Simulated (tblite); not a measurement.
# SiNH5TeO2 (SMILES N[Si](O)(O)[TeH]) at IPEA1-xTB

What is the vertical singlet–triplet gap of SiNH5TeO2 at IPEA1-xTB? 

Program for the calculation: tblite 0.8.0.

32 further runs of the same task are left out: 32 set aside as unsound or not needed.

### Step 1. Starting point

The species is SiNH5TeO2 (10 atoms), meant as a singlet with charge 0. As SMILES, `N[Si](O)(O)[TeH]`. The coordinates come from a PBE0-D4/def2-TZVP relaxation. This is one conformer, not always the lowest.

Bond lengths: N1–Si2 1.699 Å, Si2–O3 1.638 Å, Si2–O4 1.637 Å, Si2–Te5 2.501 Å, N1–H6 1.007 Å, N1–H7 1.007 Å, O3–H8 0.959 Å, O4–H9 0.961 Å, Te5–H10 1.658 Å. Some angles: N1–Si2–O3 102.8°, N1–Si2–O4 110.6°, N1–Si2–Te5 118.9°, O3–Si2–O4 115.5°, O3–Si2–Te5 110.8°, O4–Si2–Te5 98.9°, Si2–N1–H6 120.4°, Si2–N1–H7 118.9°, Si2–O3–H8 115.6°, Si2–O4–H9 115.8°.

### Step 2. Energy and forces at IPEA1-xTB

The input, script.py:

```python
import json
import numpy as np
from tblite.interface import Calculator

symbols = ["N", "Si", "O", "O", "Te", "H", "H", "H", "H", "H"]
numbers = np.array([7, 14, 8, 8, 52, 1, 1, 1, 1, 1])
positions = np.array([  # bohr
    [-2.323985, -0.535359, -1.544473],
    [0.035527, -0.041385, 0.575611],
    [1.616850, -2.700608, 0.473187],
    [-1.125521, 0.712238, 3.342926],
    [2.923028, 3.650573, -0.035905],
    [-3.531142, 0.867384, -1.983834],
    [-2.002354, -1.683368, -3.028286],
    [3.301541, -2.635979, 1.137426],
    [-2.512013, -0.305758, 3.922693],
    [3.774917, 2.575886, -2.853864],
])

calculator = Calculator("IPEA1-xTB", numbers, positions, charge=0, uhf=0)
calculator.set("accuracy", 0.1)
calculator.add("spin-polarization", 1.0)
sp = calculator.singlepoint()

print(f"Energy: {sp.get('energy') * 627.5095:.8f} kcal/mol")
eps = np.atleast_2d(sp.get("orbital-energies")) * 27.211386
occ = np.atleast_2d(sp.get("orbital-occupations"))
filled = occ.sum(axis=0) if eps.shape[0] == 1 else occ[0]
homo = np.nonzero(filled > 0.5)[0].max()
print("  MO   occupation   energy/eV")
for i in range(max(0, homo - 4), min(eps.shape[1], homo + 5)):
    print(f"{i + 1:4d} {filled[i]:10.4f} {eps[0, i]:12.4f}")
mu = sp.get("dipole") * 2.541746
print(f"|mu|: {np.linalg.norm(mu):.4f} D, components " + " ".join(f"{c:.4f}" for c in mu))
q = sp.get("charges")
g = sp.get("gradient")
print("atom     charge      dE/dx        dE/dy        dE/dz   (Eh/bohr)")
for i, s in enumerate(symbols):
    print(f"{s:<2}{i + 1:<3} {q[i]:9.4f} {g[i, 0]:12.7f} {g[i, 1]:12.7f} {g[i, 2]:12.7f}")
print(f"gradient norm {np.linalg.norm(g):.6f} Eh/bohr")
out = {k: np.asarray(sp.get(k)).tolist() for k in ("energy", "gradient", "charges", "dipole", "orbital-energies", "orbital-occupations")}
out.update(symbols=symbols, positions=(positions * 0.529177210903).tolist())
json.dump(out, open("results.json", "w"))
```

On the command line:

```bash
$ python script.py
```

What it wrote:

```text
------------------------------------------------------------
  cycle        total energy    energy error   density error
------------------------------------------------------------
      1     -21.58090666968  -2.1753182E+01   4.0968572E-01
      2     -21.87449641142  -2.9358974E-01   2.0987493E-01
      3     -21.85324487876   2.1251533E-02   1.3121314E-01
      4     -21.93822306613  -8.4978187E-02   2.3187234E-02
      5     -21.94004429775  -1.8212316E-03   6.1617043E-03
      6     -21.94009047823  -4.6180481E-05   1.9110738E-03
      7     -21.94012116231  -3.0684080E-05   3.8156048E-04
      8     -21.94012126191  -9.9599053E-08   9.4767863E-05
      9     -21.94012131317  -5.1255725E-08   3.6283026E-05
     10     -21.94012132049  -7.3230986E-09   1.1172509E-05
     11     -21.94012132142  -9.2886054E-10   4.9501351E-06
     12     -21.94012132154  -1.1458212E-10   1.4861237E-06
------------------------------------------------------------

 total:                                   0.031 sec
Energy: -13767.63456042 kcal/mol
  MO   occupation   energy/eV
  12     1.0000     -13.0548
  13     1.0000     -12.8441
  14     1.0000     -12.0130
  15     1.0000     -10.8711
  16     1.0000      -9.9263
  17     0.0000      -5.7292
  18     0.0000      -5.2205
  19     0.0000      -4.2672
  20     0.0000      -4.0642
|mu|: 2.4190 D, components -1.4777 -1.7675 -0.7375
atom     charge      dE/dx        dE/dy        dE/dz   (Eh/bohr)
N 1     -0.3432   -0.0152368   -0.0018323   -0.0012370
Si2      0.2884   -0.0158269    0.0035854   -0.0315360
O 3     -0.3304    0.0007626   -0.0321425   -0.0056414
O 4     -0.3317    0.0019625    0.0182816    0.0292505
Te5     -0.1303    0.0016496    0.0115041    0.0176246
H 6      0.1703    0.0128506   -0.0005461    0.0058124
H 7      0.1672    0.0083821    0.0037704    0.0111271
H 8      0.2322    0.0025409    0.0167022    0.0053773
H 9      0.2335   -0.0018097   -0.0119597   -0.0131574
H 10     0.0441    0.0047251   -0.0073632   -0.0176201
gradient norm 0.075021 Eh/bohr
```

It took 0.33 s on 1 thread of AMD EPYC (Zen 3), shared host.

### Step 3. The triplet, same level

The input, script.py:

```python
import json
import numpy as np
from ase import Atoms
from tblite.ase import TBLite
from ase.units import Debye

atoms = Atoms(
    symbols=["N", "Si", "O", "O", "Te", "H", "H", "H", "H", "H"],
    positions=[
        [-1.229800, -0.283300, -0.817300],
        [0.018800, -0.021900, 0.304600],
        [0.855600, -1.429100, 0.250400],
        [-0.595600, 0.376900, 1.769000],
        [1.546800, 1.931800, -0.019000],
        [-1.868600, 0.459000, -1.049800],
        [-1.059600, -0.890800, -1.602500],
        [1.747100, -1.394900, 0.601900],
        [-1.329300, -0.161800, 2.075800],
        [1.997600, 1.363100, -1.510200],
    ],
)
start = atoms.get_positions()

atoms.calc = TBLite(
    method="IPEA1-xTB",
    multiplicity=3,
    accuracy=0.1,
    spin_polarization=1.0,
)
print(f"Potential energy: {atoms.get_potential_energy():.6f} eV")
print(f"Dipole: {np.linalg.norm(atoms.get_dipole_moment()) / Debye:.4f} D")
for a, q in zip(atoms, atoms.get_charges()):
    print(f"{a.symbol}{a.index + 1} {q:+.4f}")
print("Forces (eV/angstrom):")
for a, F in zip(atoms, atoms.get_forces()):
    print(f"{a.symbol:<2} {F[0]:11.6f} {F[1]:11.6f} {F[2]:11.6f}")
json.dump(dict(energy=atoms.get_potential_energy(), forces=atoms.get_forces().tolist(), dipole=atoms.get_dipole_moment().tolist(), charges=atoms.get_charges().tolist(),
               symbols=atoms.get_chemical_symbols(), start=start.tolist(), final=atoms.positions.tolist()), open("results.json", "w"))
```

On the command line:

```bash
$ python script.py
```

What it wrote:

```text
------------------------------------------------------------
  cycle        total energy    energy error   density error
------------------------------------------------------------
      1     -21.00563822269  -2.1177914E+01   4.5073821E-01
      2     -21.24588571943  -2.4024750E-01   3.1001114E-01
      3     -21.47160644369  -2.2572072E-01   2.4380018E-01
      4     -21.53596414288  -6.4357699E-02   1.2528111E-01
      5     -21.75787724576  -2.2191310E-01   1.1085134E-01
      6     -21.76419507041  -6.3178246E-03   7.9868563E-02
      7     -21.76520015823  -1.0050878E-03   6.2833118E-02
      8     -21.76951920297  -4.3190447E-03   4.8991695E-02
      9     -21.77080764511  -1.2884421E-03   3.5442185E-02
     10     -21.77273655035  -1.9289052E-03   1.8522059E-02
     11     -21.77319499245  -4.5844210E-04   3.7470454E-03
     12     -21.77320035883  -5.3663857E-06   3.8736351E-03
     13     -21.77327646878  -7.6109946E-05   1.0533715E-03
     14     -21.77327892900  -2.4602264E-06   6.6918227E-04
     15     -21.77328117489  -2.2458824E-06   1.1698758E-04
     16     -21.77328115046   2.4425809E-08   1.5867895E-04
     17     -21.77328112618   2.4281061E-08   1.7505306E-04
     18     -21.77328121267  -8.6490235E-08   1.3990126E-05
     19     -21.77328121332  -6.4629546E-10   3.4261485E-06
     20     -21.77328121301   3.0679814E-10   9.3813577E-06
     21     -21.77328121338  -3.7116621E-10   5.9009615E-07
------------------------------------------------------------

 total:                                   0.050 sec
Potential energy: -592.481160 eV
Dipole: 1.5484 D
N1 -0.3330
Si2 +0.2779
O3 -0.3332
O4 -0.3393
Te5 +0.0426
H6 +0.1551
H7 +0.1508
H8 +0.2122
H9 +0.2039
H10 -0.0370
Forces (eV/angstrom):
N     0.475376    0.126229    0.008411
Si    0.863434   -0.762579    1.292032
O    -0.043411    1.549161    0.380416
O     0.017880   -0.641973   -1.543765
Te   -0.715888    1.103245    2.172935
H    -0.718782   -0.031877   -0.274798
H    -0.402950   -0.167834   -0.575507
H    -0.097115   -0.963228   -0.237749
H     0.057211    0.577388    0.712247
H     0.564246   -0.788532   -1.934222
```

Wall time 0.39 s (1 thread of AMD EPYC (Zen 3), shared host).

### Step 4. What came out

Level: IPEA1-xTB.

| quantity | value |
| --- | --- |
| singlet: total energy | -21.94012 Eh |
| singlet: dipole moment | 2.42 D |
| singlet: HOMO energy | -9.93 eV |
| singlet: LUMO energy | -5.73 eV |
| singlet: HOMO–LUMO gap | 4.20 eV |
| singlet: largest force on an atom | 1.824 eV/Å |
| triplet: total energy | -21.77328 Eh |
| triplet: dipole moment | 1.55 D |
| triplet: largest force on an atom | 2.540 eV/Å |
| vertical energy of the triplet above the singlet | 4.540 eV |

**Reading.** At this shape the triplet lies 4.54 eV (438 kJ/mol) above the singlet. The largest force (singlet) is 1.82 eV/Å: the shape isn't a stationary point for this species at this level. Mulliken charges (triplet) run from -0.34 on O4 to +0.28 on Si2.
